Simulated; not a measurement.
# Zr2NbC2: what a guessed cell relaxes into, part 2 of 2

The task: take a trial cell of Zr2NbC2 to zero force and stress.

DFT PBE, scalar-relativistic, plane waves, PAW.

### 4 Spin check on a coarse mesh

input.yaml reads:

```yaml
crystal:
  lattice:
    - [5.1359425035, 0.0, 0.0]
    - [-2.5679712518, 4.4478566804, 0.0]
    - [0.0, 0.0, 4.3729201942]
  atoms:
    - { symbol: Zr, position: [0.3333333333, 0.6666666667, 0.0], spin: 1.0 }
    - { symbol: Zr, position: [0.6666666667, 0.3333333333, 0.0], spin: 1.0 }
    - { symbol: Nb, position: [0.0, 0.0, 0.0], spin: 1.0 }
    - { symbol: C, position: [0.3333333333, 0.6666666667, 0.5] }
    - { symbol: C, position: [0.6666666667, 0.3333333333, 0.5] }
basis:
  ecutwfc: 420
kpoints:
  mp_grid: { grid: [6, 6, 4] }
hamiltonian:
  xc: pbe
scf:
  occupations: { method: gaussian, width: 0.1 }
  lower_state_search: "off"
output:
  forces: true
  stress: true
  eigenvalues: true
  populations: true
magnetization:
  spin_polarized: true
```

Launch:

```
$ dft run input.yaml --threads 1 --pin off --max-ram 2560MiB --backend cpu --events-out ev --progress --plain --runs-dir out
```

Standard output (excerpt; [...] marks lines left out):

```text
[...]
SCF converged after 20 iterations
Magnetization: -0.0000 μB (22.5000 up, 22.5000 down)
Absolute magnetization: 0.0000 μB (∫|ρ↑−ρ↓|, with the PAW one-centre terms)
Spin contamination: 0.0000 ħ² per cell (⟨S²⟩ above its minimum at these occupations)
Per-site moments (μB) at R_I (Å): [(-6.088187492879178e-7, 0.90191479005375), (-6.088187491857302e-7, 0.90191479005375), (-1.7707199095283958e-6, 1.2231605871109965), (-1.3479386811345673e-6, 0.90191479005375), (-1.3479386810351545e-6, 0.90191479005375)]
Free energy (F): -13411.890637 eV
[...]
E sigma→0 (E₀):  -13411.878566 eV
Entropy (-TS):   -0.024143 eV (-4.829 meV/atom)
Fermi energy:    9.990903 eV
[...]
--- Forces (eV/Å), atoms counted from 1 ---
  atom   1  Zr     0.00000000     0.00000000     0.00000000
  atom   2  Zr    -0.00000000    -0.00000000     0.00000000
  atom   3  Nb     0.00000000     0.00000000     0.00000000
  atom   4  C     -0.00000000    -0.00000000     0.00000000
  atom   5  C      0.00000000     0.00000000     0.00000000
[...]
--- Stress (GPa, compression-positive) ---
        0.293629      -0.000000       0.000000
       -0.000000       0.293629       0.000000
        0.000000       0.000000      -0.153316
  P = ⅓ Tr σ = 0.1446 GPa (1.446 kbar)
--- Band table (eV; the first three rows and the last of 42) ---
[...]
--- Löwdin populations: 5 sites ---
  site symbol       q [e]    m [muB]
     0     Zr     11.5897    -0.0000
     1     Zr     11.5897    -0.0000
     2     Nb     12.7474    -0.0000
     3      C      4.4699    -0.0000
     4      C      4.4699    -0.0000
  spilling = 0.002963 (of n_electrons = 45.000000)
```

Run time: 36 s. Hardware: 1 thread of Intel Xeon at 2.50GHz (Skylake/Cascade Lake), shared host; peak memory 0.45 GiB.

By site:

| atom | Löwdin electrons |
| --- | --- |
| Zr1 | 11.59 |
| Zr2 | 11.59 |
| Nb3 | 12.75 |
| C4 | 4.47 |
| C5 | 4.47 |

The same cell is solved with trial moments on Nb and Zr. The largest site moment that stays is 0.00 μB and the cell's total 0.00 μB. The workflow keeps spin only above 0.25 μB on a site, so the next run goes without spin.

### 5 Final relaxation

The end of the coarse run is made exact in the group found at a tolerance of 0.06 Å and reduced to its primitive cell.

input.yaml reads:

```yaml
crystal:
  lattice:
    - [5.1359425035, 0.0, 0.0]
    - [-2.5679712518, 4.4478566804, 0.0]
    - [0.0, 0.0, 4.3729201942]
  atoms:
    - { symbol: Zr, position: [0.3333333333, 0.6666666667, 0.0] }
    - { symbol: Zr, position: [0.6666666667, 0.3333333333, 0.0] }
    - { symbol: Nb, position: [0.0, 0.0, 0.0] }
    - { symbol: C, position: [0.3333333333, 0.6666666667, 0.5] }
    - { symbol: C, position: [0.6666666667, 0.3333333333, 0.5] }
basis:
  ecutwfc: 420
kpoints:
  mp_grid: { grid: [12, 12, 8] }
hamiltonian:
  xc: pbe
scf:
  occupations: { method: gaussian, width: 0.1 }
output:
  forces: true
  stress: true
  eigenvalues: true
relax:
  adjacent_minimum: "off"
  f_tol: 0.01
  max_steps: 80
  cell: { stress_tol: 0.05 }
```

Launch:

```
$ dft run input.yaml --threads 1 --pin off --max-ram 2560MiB --backend cpu --events-out ev --progress --plain --runs-dir out
```

Standard output:

```text
Warning: RAYON_NUM_THREADS=1 ignored (pool sized by the plan → 1); use --threads N
[... 10 set-up lines as earlier in the session ...]
Crystal: 5 atoms, lattice volume = 99.895 Å³
Basis set: ecut = 420 eV, 1953 PW (Γ), exchange–correlation on 72×72×60 points (8 copies of the dense FFT grid, shifted against one another)
Bands: 28, of which v1, the nominal top of the filled ones, is band 23 counted from 1 (22 counted from 0)
[... 1 set-up line as earlier in the session ...]
Space group: P6/mmm (ITA 191), of the structure as read, at distance tolerance 4.6e-5 Å
k-points: 95 of 1152
[... 10 set-up lines as earlier in the session ...]
SCF iter   1: F=—  HF=-13411.823450 eV  |F-HF|=—  |Δ(HF+E_count)|=         —  Δρ=1.06e-2  dr2=2.14e-1  ethr=1.77e-3  ⟨swp⟩=4.3  Hψ=10556  notcnv=0
preconditioner: auto → Kerker (q_TF=auto, 2.389 Å⁻¹)  [metal: Δε(μ)=0.006 eV  Ē_g=3.944 eV  σ=0.100 eV  W_gap=0.03  n_scr=20 (ndim 8)  ℏωp=17.0 eV  f_vac=0.000  D(μ)=5.76/eV (n_scr^D=70)]
SCF iter   2: F=—  HF=-13411.799214 eV  |F-HF|=—  |Δ(HF+E_count)|=   2.42e-2  Δρ=4.26e-3  dr2=3.42e-2  ethr=4.76e-4  ⟨swp⟩=1.0  Hψ=3422  notcnv=0
SCF iter   3: F=—  HF=-13411.794907 eV  |F-HF|=—  |Δ(HF+E_count)|=   4.31e-3  Δρ=1.16e-3  dr2=2.56e-3  ethr=7.59e-5  ⟨swp⟩=1.6  Hψ=2811  notcnv=0
SCF iter   4: F=—  HF=-13411.794748 eV  |F-HF|=—  |Δ(HF+E_count)|=   1.59e-4  Δρ=3.79e-4  dr2=2.91e-4  ethr=5.69e-6  ⟨swp⟩=2.2  Hψ=3443  notcnv=0
SCF iter   5: F=—  HF=-13411.794771 eV  |F-HF|=—  |Δ(HF+E_count)|=   2.23e-5  Δρ=1.31e-4  dr2=2.90e-5  ethr=6.46e-7  ⟨swp⟩=2.0  Hψ=4169  notcnv=0
SCF iter   6: F=—  HF=-13411.794869 eV  |F-HF|=—  |Δ(HF+E_count)|=   9.79e-5  Δρ=3.49e-5  dr2=1.40e-6  ethr=6.45e-8  ⟨swp⟩=2.0  Hψ=3620  notcnv=0
SCF iter   7: F=-13411.794870 eV  HF=-13411.794870 eV  |F-HF|=2.62e-8  |Δ(HF+E_count)|=   9.84e-7  Δρ=8.31e-6  dr2=6.28e-8  ethr=2.22e-10  ⟨swp⟩=4.3  Hψ=11415  notcnv=0
SCF 1 converged in 7 iterations: F = -13411.794870 eV  dr2 = 6.28e-8
relax step   1: F+E_penalty+E_count = -13411.79486972 eV  Δ(F+E_penalty+E_count) = +0.000e0 eV  max|allowed force component| = 7.448e-17 eV/Å  Δτ_max = 0.0000 Å  P = +0.254 GPa  Ω = 99.895 Å³  (7 SCF iters, dr2 threshold 1.00e-7 eV, accepted)
Crystal: 5 atoms, lattice volume = 99.724 Å³
[... 2 set-up lines as earlier in the session ...]
iter 1 solved again at ethr=2.33e-5 eV; its pass at ethr=3.10e-3 eV (dr2=1.05e-2 eV) is discarded
SCF iter   1: F=—  HF=-13411.798481 eV  |F-HF|=—  |Δ(HF+E_count)|=         —  Δρ=2.14e-3  dr2=1.10e-2  ethr=2.33e-5  ⟨swp⟩=2.1  Hψ=13413  notcnv=0
preconditioner: auto → Kerker (q_TF=auto, 2.389 Å⁻¹)  [metal: Δε(μ)=0.007 eV  Ē_g=3.912 eV  σ=0.100 eV  W_gap=0.04  n_scr=20 (ndim 8)  ℏωp=17.0 eV  f_vac=0.000  D(μ)=6.63/eV (n_scr^D=70)]
SCF iter   2: F=—  HF=-13411.797246 eV  |F-HF|=—  |Δ(HF+E_count)|=   1.24e-3  Δρ=7.32e-4  dr2=1.38e-3  ethr=2.33e-5  ⟨swp⟩=1.7  Hψ=2929  notcnv=0
SCF iter   3: F=—  HF=-13411.797009 eV  |F-HF|=—  |Δ(HF+E_count)|=   2.36e-4  Δρ=1.96e-4  dr2=1.04e-4  ethr=3.08e-6  ⟨swp⟩=1.7  Hψ=2946  notcnv=0
SCF iter   4: F=—  HF=-13411.797091 eV  |F-HF|=—  |Δ(HF+E_count)|=   8.16e-5  Δρ=7.76e-5  dr2=9.27e-6  ethr=2.31e-7  ⟨swp⟩=2.0  Hψ=3399  notcnv=0
SCF iter   5: F=—  HF=-13411.797089 eV  |F-HF|=—  |Δ(HF+E_count)|=   1.55e-6  Δρ=2.05e-5  dr2=5.35e-7  ethr=2.06e-8  ⟨swp⟩=2.0  Hψ=3662  notcnv=0
SCF iter   6: F=-13411.797089 eV  HF=-13411.797089 eV  |F-HF|=9.34e-9  |Δ(HF+E_count)|=   1.31e-7  Δρ=6.53e-6  dr2=6.88e-8  ethr=1.11e-9  ⟨swp⟩=4.8  Hψ=9229  notcnv=0
SCF 2 converged in 6 iterations: F = -13411.797089 eV  dr2 = 6.88e-8
relax step   2: F+E_penalty+E_count = -13411.79708940 eV  Δ(F+E_penalty+E_count) = -2.220e-3 eV  max|allowed force component| = 8.095e-17 eV/Å  Δτ_max = 0.0000 Å  P = +0.107 GPa  Ω = 99.724 Å³  energy of the carried Pulay correction = +8.254e-5 eV  (6 SCF iters, dr2 threshold 5.00e-7 eV, accepted)
Crystal: 5 atoms, lattice volume = 99.911 Å³
iter 1 solved again at ethr=8.04e-7 eV; its pass at ethr=3.10e-3 eV (dr2=3.62e-4 eV) is discarded
SCF iter   1: F=—  HF=-13411.796921 eV  |F-HF|=—  |Δ(HF+E_count)|=         —  Δρ=3.36e-4  dr2=3.68e-4  ethr=8.04e-7  ⟨swp⟩=1.0  Hψ=11043  notcnv=0
preconditioner: auto → Kerker (q_TF=auto, 2.389 Å⁻¹)  [metal: Δε(μ)=0.014 eV  Ē_g=3.913 eV  σ=0.100 eV  W_gap=0.08  n_scr=20 (ndim 8)  ℏωp=17.0 eV  f_vac=0.000  D(μ)=6.45/eV (n_scr^D=70)]
SCF iter   2: F=—  HF=-13411.796896 eV  |F-HF|=—  |Δ(HF+E_count)|=   2.52e-5  Δρ=1.50e-4  dr2=7.11e-5  ethr=8.04e-7  ⟨swp⟩=1.0  Hψ=2660  notcnv=0
SCF iter   3: F=—  HF=-13411.796988 eV  |F-HF|=—  |Δ(HF+E_count)|=   9.17e-5  Δρ=2.69e-5  dr2=1.09e-6  ethr=1.58e-7  ⟨swp⟩=1.5  Hψ=2735  notcnv=0
SCF iter   4: F=—  HF=-13411.796988 eV  |F-HF|=—  |Δ(HF+E_count)|=   1.25e-7  Δρ=8.11e-6  dr2=1.07e-7  ethr=2.43e-9  ⟨swp⟩=2.0  Hψ=3431  notcnv=0
iter 5 did not close the SCF: its close was put off for the readings that it lacked (scf_convergence_deferred on its scf_iter line)
SCF iter   5: F=-13411.796988 eV  HF=-13411.796988 eV  |F-HF|=2.03e-9  |Δ(HF+E_count)|=   2.33e-9  Δρ=2.88e-6  dr2=1.34e-8  ethr=2.39e-10  ⟨swp⟩=2.0  Hψ=3597  notcnv=0
SCF iter   6: F=-13411.796988 eV  HF=-13411.796988 eV  |F-HF|=8.60e-10  |Δ(HF+E_count)|=   4.72e-9  Δρ=1.10e-6  dr2=2.09e-9  ethr=2.97e-11  ⟨swp⟩=1.9  Hψ=8166  notcnv=0
SCF 3 converged in 6 iterations: F = -13411.796988 eV  dr2 = 2.09e-9
relax step   3: F+E_penalty+E_count = -13411.79698762 eV  Δ(F+E_penalty+E_count) = +1.018e-4 eV  max|allowed force component| = 5.644e-17 eV/Å  Δτ_max = 0.0000 Å  P = -0.067 GPa  Ω = 99.911 Å³  energy of the carried Pulay correction = -4.696e-5 eV  (6 SCF iters, dr2 threshold 1.01e-7 eV, accepted)
Crystal: 5 atoms, lattice volume = 99.828 Å³
iter 1 solved again at ethr=1.52e-7 eV; its pass at ethr=3.10e-3 eV (dr2=6.83e-5 eV) is discarded
SCF iter   1: F=—  HF=-13411.796971 eV  |F-HF|=—  |Δ(HF+E_count)|=         —  Δρ=1.46e-4  dr2=7.05e-5  ethr=1.52e-7  ⟨swp⟩=1.1  Hψ=11043  notcnv=0
preconditioner: auto → Kerker (q_TF=auto, 2.389 Å⁻¹)  [metal: Δε(μ)=0.007 eV  Ē_g=3.915 eV  σ=0.100 eV  W_gap=0.04  n_scr=20 (ndim 8)  ℏωp=17.0 eV  f_vac=0.000  D(μ)=6.47/eV (n_scr^D=70)]
SCF iter   2: F=—  HF=-13411.797064 eV  |F-HF|=—  |Δ(HF+E_count)|=   9.25e-5  Δρ=6.12e-5  dr2=1.27e-5  ethr=1.52e-7  ⟨swp⟩=1.1  Hψ=2668  notcnv=0
SCF iter   3: F=—  HF=-13411.797061 eV  |F-HF|=—  |Δ(HF+E_count)|=   3.17e-6  Δρ=1.38e-5  dr2=4.24e-7  ethr=2.82e-8  ⟨swp⟩=1.8  Hψ=2836  notcnv=0
SCF iter   4: F=—  HF=-13411.797061 eV  |F-HF|=—  |Δ(HF+E_count)|=   7.83e-8  Δρ=5.33e-6  dr2=6.07e-8  ethr=9.43e-10  ⟨swp⟩=2.0  Hψ=3354  notcnv=0
iter 5 did not close the SCF: its close was put off for the readings that it lacked (scf_convergence_deferred on its scf_iter line)
SCF iter   5: F=-13411.797061 eV  HF=-13411.797061 eV  |F-HF|=1.55e-9  |Δ(HF+E_count)|=   5.50e-9  Δρ=1.75e-6  dr2=4.39e-9  ethr=1.35e-10  ⟨swp⟩=2.0  Hψ=3614  notcnv=0
SCF iter   6: F=-13411.797061 eV  HF=-13411.797061 eV  |F-HF|=1.11e-10  |Δ(HF+E_count)|=   1.99e-9  Δρ=5.66e-7  dr2=5.22e-10  ethr=9.75e-12  ⟨swp⟩=2.0  Hψ=8955  notcnv=0
SCF 4 converged in 6 iterations: F = -13411.797061 eV  dr2 = 5.22e-10
relax step   4: F+E_penalty+E_count = -13411.79706054 eV  Δ(F+E_penalty+E_count) = -7.292e-5 eV  max|allowed force component| = 8.142e-17 eV/Å  Δτ_max = 0.0000 Å  P = +0.000 GPa  Ω = 99.828 Å³  energy of the carried Pulay correction = +9.246e-6 eV  (6 SCF iters, dr2 threshold 1.71e-8 eV, accepted)
[... 1 set-up line as earlier in the session ...]
iter 1 solved again at ethr=1.14e-7 eV; its pass at ethr=3.10e-3 eV (dr2=5.11e-5 eV) is discarded
SCF iter   1: F=—  HF=-13411.796944 eV  |F-HF|=—  |Δ(HF+E_count)|=         —  Δρ=1.16e-5  dr2=2.23e-8  ethr=1.14e-7  ⟨swp⟩=3.3  Hψ=18325  notcnv=0
preconditioner: auto → Kerker (q_TF=auto, 2.389 Å⁻¹)  [metal: Δε(μ)=0.006 eV  Ē_g=3.914 eV  σ=0.100 eV  W_gap=0.03  n_scr=20 (ndim 8)  ℏωp=17.0 eV  f_vac=0.000  D(μ)=6.46/eV (n_scr^D=70)]
SCF iter   2: F=—  HF=-13411.797043 eV  |F-HF|=—  |Δ(HF+E_count)|=   9.94e-5  Δρ=6.46e-6  dr2=5.77e-9  ethr=4.97e-11  ⟨swp⟩=2.8  Hψ=5379  notcnv=0
SCF iter   3: F=—  HF=-13411.797043 eV  |F-HF|=—  |Δ(HF+E_count)|=   6.01e-8  Δρ=2.65e-6  dr2=1.04e-9  ethr=1.28e-11  ⟨swp⟩=2.0  Hψ=3579  notcnv=0
iter 4 did not close the SCF: its close was put off for the readings that it lacked (scf_convergence_deferred on its scf_iter line)
SCF iter   4: F=-13411.797043 eV  HF=-13411.797043 eV  |F-HF|=5.46e-12  |Δ(HF+E_count)|=   1.09e-8  Δρ=1.43e-7  dr2=2.44e-11  ethr=2.30e-12  ⟨swp⟩=2.0  Hψ=3652  notcnv=0
iter 5 did not close the SCF: its close was put off for the readings that it lacked (scf_convergence_deferred on its scf_iter line)
SCF iter   5: F=-13411.797043 eV  HF=-13411.797043 eV  |F-HF|=1.82e-12  |Δ(HF+E_count)|=  5.46e-12  Δρ=4.35e-8  dr2=3.91e-12  ethr=1.00e-12  ⟨swp⟩=1.0  Hψ=2660  notcnv=0
iter 6 did not close the SCF: its close was put off for the readings that it lacked (scf_convergence_deferred on its scf_iter line)
SCF iter   6: F=-13411.797043 eV  HF=-13411.797043 eV  |F-HF|=3.64e-12  |Δ(HF+E_count)|=  3.64e-12  Δρ=1.30e-8  dr2=2.13e-13  ethr=1.00e-12  ⟨swp⟩=1.0  Hψ=2660  notcnv=0
iter 7 did not close the SCF: its close was put off for the readings that it lacked (scf_convergence_deferred on its scf_iter line)
SCF iter   7: F=-13411.797043 eV  HF=-13411.797043 eV  |F-HF|=0.00e0  |Δ(HF+E_count)|=  1.82e-12  Δρ=4.26e-9  dr2=2.24e-14  ethr=1.00e-12  ⟨swp⟩=1.0  Hψ=2660  notcnv=0
SCF iter   8: F=-13411.797043 eV  HF=-13411.797043 eV  |F-HF|=3.64e-12  |Δ(HF+E_count)|=  1.82e-12  Δρ=1.35e-9  dr2=2.62e-15  ethr=1.00e-12  ⟨swp⟩=1.6  Hψ=6117  notcnv=0
SCF 5 converged in 8 iterations: F = -13411.797043 eV  dr2 = 2.62e-15
relax step   5: F+E_penalty+E_count = -13411.79704347 eV  Δ(F+E_penalty+E_count) = +1.707e-5 eV  max|allowed force component| = 5.089e-17 eV/Å  Δτ_max = 0.0000 Å  P = -0.000 GPa  Ω = 99.828 Å³  stress off target by 3.75e-3 GPa  SCF on the basis re-selected at this cell (its energy is not comparable with the rows above)  (8 SCF iters)
basis re-selected at this cell: Δ(F+E_penalty+E_count) = +1.707e-5 eV, ΔP = -0.000 GPa vs the last step (what re-selecting the basis moved, of the pressure what is left beyond the Pulay correction that the steps carried, after the strain that the cell walked since its last selection, with what the two solves' SCF thresholds leave and, on support functions, any second-order correction that the steps lacked; it is no measure of the basis error at this ecutwfc). This SCF's stress stands 3.75e-3 GPa from its target on what of the cell is left free (relax.cell.stress_tol is 5.00e-2 GPa) and its largest allowed force component is 5.09e-17 eV/Å (relax.f_tol is 1.00e-2 eV/Å): within both
SCF converged after 8 iterations
Free energy (F): -13411.797043 eV
Harris-Foulkes:  -13411.797043 eV  (|F-HF|=3.64e-12)
Internal energy: -13411.764738 eV  (E = F + TS)
E sigma→0 (E₀):  -13411.780891 eV
Entropy (-TS):   -0.032306 eV (-6.461 meV/atom)
Fermi energy:    9.966081 eV
--- Per-component energies (eV) ---
  E_band       = -420.125623
  E_kinetic    = 1217.991551
  E_local      = -2886.447818  (includes V_loc(G=0)·N_el)
  E_nonlocal   = 339.946496
  E_hartree    = 945.275468
  E_xc         = -587.030031
  E_vxc        = -703.164566  (∫ρ·V_xc dr)
  E_paw        = -9177.891649  (= ΣΔE_a)
  E_vpaw       = -279.002281  (= ΣTr[D̂ρ^β])
  E_aug_tail   = 0.000059  (compensation charges beyond the density's cutoff)
  E_ewald      = -3263.608814
  E_smearing   = -0.032306  (= −TS)
  E_closure    = 0.000000  (closes the sum)
  Σ components = -13411.797043   (vs F -13411.797043, Δ=0.00e0)
--- Forces (eV/Å), atoms counted from 1 ---
  atom   1  Zr     0.00000000     0.00000000     0.00000000
  atom   2  Zr    -0.00000000    -0.00000000     0.00000000
  atom   3  Nb     0.00000000     0.00000000     0.00000000
  atom   4  C     -0.00000000    -0.00000000     0.00000000
  atom   5  C      0.00000000     0.00000000     0.00000000
  max |Σ_I F_I| component: 1.39e-17 eV/Å
--- Stress (GPa, compression-positive) ---
       -0.002253      -0.000000       0.000000
       -0.000000      -0.002253       0.000000
        0.000000       0.000000       0.003752
  P = ⅓ Tr σ = -0.0003 GPa (-0.003 kbar)
--- Band table (eV; the first three rows and the last of 95) ---
  k-point 0: bands = ["-45.1738", "-38.2358", "-38.0560", "-21.4450", "-21.1797", "-21.1797", "-16.7275", "-16.7275", "-16.2726", "-16.0884", "-16.0030", "-16.0030", "-0.1311", "1.6603", "6.4084", "8.3519", "8.3519", "9.5837", "9.5837", "9.7163", "9.9332", "9.9332", "9.9431", "10.5628", "10.5628", "10.7899", "10.7899", "11.1225"]
  k-point 1: bands = ["-45.1738", "-38.2357", "-38.0560", "-21.4461", "-21.1797", "-21.1797", "-16.7269", "-16.7269", "-16.2795", "-16.0933", "-16.0026", "-16.0026", "0.0199", "1.8112", "6.4091", "8.1704", "8.1704", "9.1775", "9.2913", "9.2913", "10.0805", "10.1352", "10.1352", "10.1958", "10.1958", "10.4902", "11.1847", "11.1847"]
  k-point 2: bands = ["-45.1737", "-38.2355", "-38.0559", "-21.4487", "-21.1794", "-21.1794", "-16.7255", "-16.7255", "-16.2960", "-16.1050", "-16.0017", "-16.0017", "0.4299", "2.2253", "6.3693", "7.7974", "7.7974", "8.0638", "8.8985", "8.8985", "9.2024", "9.9938", "9.9938", "10.3268", "10.3268", "10.4816", "11.3090", "11.3090"]
  k-point 94: bands = ["-45.1729", "-38.1477", "-38.1477", "-21.4510", "-21.1720", "-21.1720", "-16.8127", "-16.3504", "-16.3504", "-16.2225", "-16.2225", "-15.9360", "1.9555", "1.9555", "6.4746", "6.9317", "6.9317", "7.8084", "7.8886", "7.8886", "8.0815", "8.0815", "10.7690", "11.2407", "11.2407", "11.3469", "11.5218", "11.5218"]
--- Relaxed structure (4 steps of the walk, 4 accepted, 1 SCFs on fresh bases) ---
  F+E_penalty+E_count = -13411.79704347 eV   max|allowed force component| = 5.089e-17 eV/Å   (the final SCF, on the basis selected at the relaxed cell)
  cell:  # Å, volume = 99.8283 Å³
    - [5.122651092429802, 2.879282027902635e-11, 0.0]
    - [-2.561325546239836, 4.436345980753919, 0.0]
    - [0.0, 0.0, 4.392720383924021]
  atoms:
    - { symbol: Zr, position: [0.3333333333333333, 0.6666666666666667, 0.0] }
    - { symbol: Zr, position: [0.6666666666666667, 0.3333333333333333, 0.0] }
    - { symbol: Nb, position: [-1.8601028938814537e-35, 1.1546714640627622e-35, 0.0] }
    - { symbol: C, position: [0.3333333333333333, 0.6666666666666667, 0.5000000000000001] }
    - { symbol: C, position: [0.6666666666666667, 0.3333333333333333, 0.5000000000000001] }
```

Run time: 2.6 min. Hardware: 1 thread of Intel Xeon at 2.50GHz (Skylake/Cascade Lake), shared host; peak memory 0.55 GiB.

The steps of the relaxation:

```csv
step,E - E(step 1) (eV/cell),largest force component (eV/Å),pressure (GPa),volume (Å³)
1,0.0000,0.0000,0.25,99.89
2,-0.0022,0.0000,0.11,99.72
3,-0.0021,0.0000,-0.07,99.91
4,-0.0022,0.0000,0.00,99.83
5,-0.0022,0.0000,0.00,99.83
```

Step 1 is the start. Step 5 repeats the geometry before it on a plane-wave basis chosen anew for that cell, so its energy need not be comparable with the rows above.

|  | before | after | change |
| --- | --- | --- | --- |
| a (Å) | 5.136 | 5.123 | -0.3 % |
| b (Å) | 5.136 | 5.123 | -0.3 % |
| c (Å) | 4.373 | 4.393 | +0.5 % |
| volume (Å³/atom) | 19.98 | 19.97 | -0.1 % |
| shortest distance (Å) | 2.186 | 2.196 | +0.5 % |
| space group (0.01 Å) | P6/mmm | P6/mmm | same |

Forces and stress were held to the start's 24 operations: a distortion of lower symmetry was not tested.

### 6 What came out

This closing draws on all 2 parts. Changes of volume or cell count from the first structure of part 1.

```
                              quantity                                                                       value
symmetry at the end (tolerance 0.05 Å)                                                space group P6/mmm (No. 191)
                     conventional cell  a = 5.123 Å, b = 5.123 Å, c = 4.393 Å, α = 90.00°, β = 90.00°, γ = 120.00°
                                volume                                                               19.97 Å³/atom
              energy over the elements                                                               +2.01 eV/atom
                       gap on the mesh                                                                none (metal)
```

In words: The space group P6/mmm (No. 191) is kept, and the volume per atom shrinks by 15.6 % from the first guess. The formation energy is positive, so the separate elements lie lower. No finished test with a distortion of lower symmetry is shown, so the end may be a saddle point. Other magnetic orders were not searched.
